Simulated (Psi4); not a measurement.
**TlI (thallium iodide): M06-2X/def2-TZVPP (core potential)**

What is the vertical singlet–triplet gap of TlI (thallium iodide) at M06-2X/def2-TZVPP (core potential)? 

The results are computed with Psi4 1.11.

4 further runs of the same task are left out: 4 that didn't finish.

## (1) The system as given

TlI has 2 atoms, charge 0, and is taken as a singlet. As SMILES, `[I][Tl]`. The shape is that of a PBE0-D4/def2-TZVP optimisation.

Bond lengths: I1–Tl2 2.841 Å.

## (2) Energy and forces at M06-2X/def2-TZVPP (core potential)

itl.xyz

```xyz
2
ITl
I      0.000000     0.000000    -0.008400
Tl     0.000000     0.000000     2.832460
```

run.py

```python
import psi4

psi4.set_memory('2200 MB')
psi4.set_num_threads(1)
psi4.core.set_output_file('run.log', False)

with open('itl.xyz') as f:
    atoms = ''.join(f.readlines()[2:])
m = psi4.geometry('0 1\n' + atoms + 'symmetry c1')

psi4.set_options({
    'basis': 'def2-TZVPP',
    'puream': True,
    'e_convergence': 1e-09,
    'd_convergence': 1e-08,
    'scf_type': 'pk',
    'dft_radial_points': 99,
    'dft_spherical_points': 590,
})

e_tot, wfn = psi4.gradient("m06-2x", molecule=m, return_wfn=True)
print('gradient / Eh bohr^-1')
print(e_tot.np.round(6))
print(f'energy = {wfn.energy():.10f} Eh')
```

The run is started by

```bash
$ python run.py
```

run.log:

```text
[...]
    !!!  WARNING: ECP capability is in beta. Please check occupations closely.  !!!
[...]
  Running in c1 symmetry.
[...]
  Nuclear repulsion =   97.793638405887648
[...]
  Multiplicity = 1
[...]
  Nalpha       = 23
  Nbeta        = 23
[...]
    Number of basis functions: 100
[...]
   @RKS iter   1:  -469.87182932013212   -3.22941e+00   8.06244e-03 ADIIS/DIIS
[...]
   @RKS iter  12:  -470.11715295421766   -3.97904e-13   3.83176e-09 DIIS
[...]
    Orbital Energies [Eh]
    ---------------------
    Doubly Occupied:
       1A     -7.052584     2A     -5.224250     3A     -5.040628
       4A     -5.038244     5A     -5.038244     6A     -3.162982
       7A     -3.162982     8A     -3.157464     9A     -2.009142
      10A     -2.008007    11A     -2.008007    12A     -2.005758
      13A     -2.005749    14A     -0.766287    15A     -0.756394
      16A     -0.756393    17A     -0.751610    18A     -0.751610
      19A     -0.716761    20A     -0.451923    21A     -0.291309
      22A     -0.291309    23A     -0.285726
[...]
  @RKS Final Energy:  -470.11715295421766
   => Energetics <=
    Nuclear Repulsion Energy =             97.7936384058876484
    One-Electron Energy =               -1015.8134630941148089
    Two-Electron Energy =                 465.9401848235752368
    DFT Exchange-Correlation Energy =     -18.0375130895657669
    Empirical Dispersion Energy =           0.0000000000000000
    VV10 Nonlocal Energy =                  0.0000000000000000
    Total Energy =                       -470.1171529542176586
[...]
 Multipole Moments:
 ------------------------------------------------------------------------------------
     Multipole            Electronic (a.u.)      Nuclear  (a.u.)        Total (a.u.)
 ------------------------------------------------------------------------------------
 L = 1.  Multiply by 2.5417464519 to convert [e a0] to [Debye]
 Dipole X            :         -0.0000001            0.0000000           -0.0000001
 Dipole Y            :          0.0000000            0.0000000            0.0000000
 Dipole Z            :         41.7630236          -39.7825265            1.9804971
 Magnitude           :                                                    1.9804971
[...]
  -Total Gradient:
     Atom            X                  Y                   Z
    ------   -----------------  -----------------  -----------------
       1        0.000000002481    -0.000000000040     0.004751068796
       2       -0.000000002028     0.000000000033    -0.002363926997
[...]
```

The script printed:

```text
gradient / Eh bohr^-1
[[ 0.       -0.        0.004751]
 [-0.        0.       -0.002364]]
energy = -470.1171529542 Eh
```

It took 29 s on 1 thread of Intel Xeon Platinum 8259CL at 2.50GHz (Skylake/Cascade Lake), shared host; peak memory 0.99 GiB.

## (3) The triplet at the same level

itl.dat

```
memory 2.2 GB

molecule system {
  0 3
  I      0.000000     0.000000    -0.008400
  Tl     0.000000     0.000000     2.832460
  symmetry c1
  no_reorient
  no_com
}

set reference uks
set puream true
set e_convergence 1e-09
set d_convergence 1e-08
set scf_type pk
set dft_radial_points 99
set dft_spherical_points 590
set maxiter 100

result, w = gradient('m06-2x/def2-TZVPP', return_wfn=True)
```

The run is started by

```bash
$ psi4 itl.dat itl.out -n 1
```

itl.out:

```text
[...]
    !!!  WARNING: ECP capability is in beta. Please check occupations closely.  !!!
[...]
  Running in c1 symmetry.
[...]
  Nuclear repulsion =   97.793638405887648
[...]
  Multiplicity = 3
[...]
  Nalpha       = 24
  Nbeta        = 22
[...]
    Number of basis functions: 100
[...]
   @UKS iter   1:  -469.77208594916550   -3.16020e+00   7.65158e-03 DIIS/ADIIS
[...]
   @UKS iter  18:  -469.99368103066672   -7.16227e-12   7.89635e-09 DIIS
[...]
   @S^2 Observed:                2.020071232E+00
[...]
    Orbital Energies [Eh]
    ---------------------
    Alpha Occupied:
       1A     -7.127244     2A     -5.212276     3A     -5.125478
       4A     -5.108608     5A     -5.107941     6A     -3.151991
       7A     -3.151395     8A     -3.141782     9A     -2.093823
      10A     -2.088738    11A     -2.088133    12A     -2.073453
      13A     -2.073449    14A     -0.816271    15A     -0.747353
      16A     -0.744846    17A     -0.741186    18A     -0.739098
      19A     -0.737104    20A     -0.485480    21A     -0.355124
      22A     -0.350412    23A     -0.350383    24A     -0.165695
    Alpha Virtual:
      25A     -0.040845    26A      0.003542    27A      0.091889
[...]
  @UKS Final Energy:  -469.99368103066672
   => Energetics <=
    Nuclear Repulsion Energy =             97.7936384058876484
    One-Electron Energy =               -1014.2612099489094817
    Two-Electron Energy =                 464.4862604933981629
    DFT Exchange-Correlation Energy =     -18.0123699810430900
    Empirical Dispersion Energy =           0.0000000000000000
    VV10 Nonlocal Energy =                  0.0000000000000000
    Total Energy =                       -469.9936810306667212
[...]
 Multipole Moments:
 ------------------------------------------------------------------------------------
     Multipole            Electronic (a.u.)      Nuclear  (a.u.)        Total (a.u.)
 ------------------------------------------------------------------------------------
 L = 1.  Multiply by 2.5417464519 to convert [e a0] to [Debye]
 Dipole X            :          0.0000003            0.0000000            0.0000003
 Dipole Y            :         -0.0000020            0.0000000           -0.0000020
 Dipole Z            :       -111.8175104          112.0072044            0.1896940
 Magnitude           :                                                    0.1896940
[...]
  -Total Gradient:
     Atom            X                  Y                   Z
    ------   -----------------  -----------------  -----------------
       1        0.000000002091     0.000000054499     0.010596912113
       2       -0.000000002034    -0.000000046878    -0.010279398660
[...]
```

Run time: 41 s. Hardware: 1 thread of Intel Xeon Platinum 8259CL at 2.50GHz (Skylake/Cascade Lake), shared host; peak memory 0.99 GiB.

## (4) Summary of results

Level: M06-2X/def2-TZVPP (core potential).

| quantity | value |
| --- | --- |
| singlet: total energy | -470.11715 Eh |
| singlet: dipole moment | 5.03 D |
| singlet: HOMO energy | -7.78 eV |
| singlet: LUMO energy | -1.30 eV |
| singlet: HOMO–LUMO gap | 6.48 eV |
| triplet: total energy | -469.99368 Eh |
| triplet: dipole moment | 0.48 D |
| triplet: HOMO energy (highest over α and β) | -4.51 eV |
| triplet: ⟨S²⟩ | 2.020 |
| triplet: largest force on an atom | 0.545 eV/Å |
| vertical energy of the triplet above the singlet | 3.360 eV |

What this shows: At this shape the triplet lies 3.36 eV (324 kJ/mol) above the singlet.
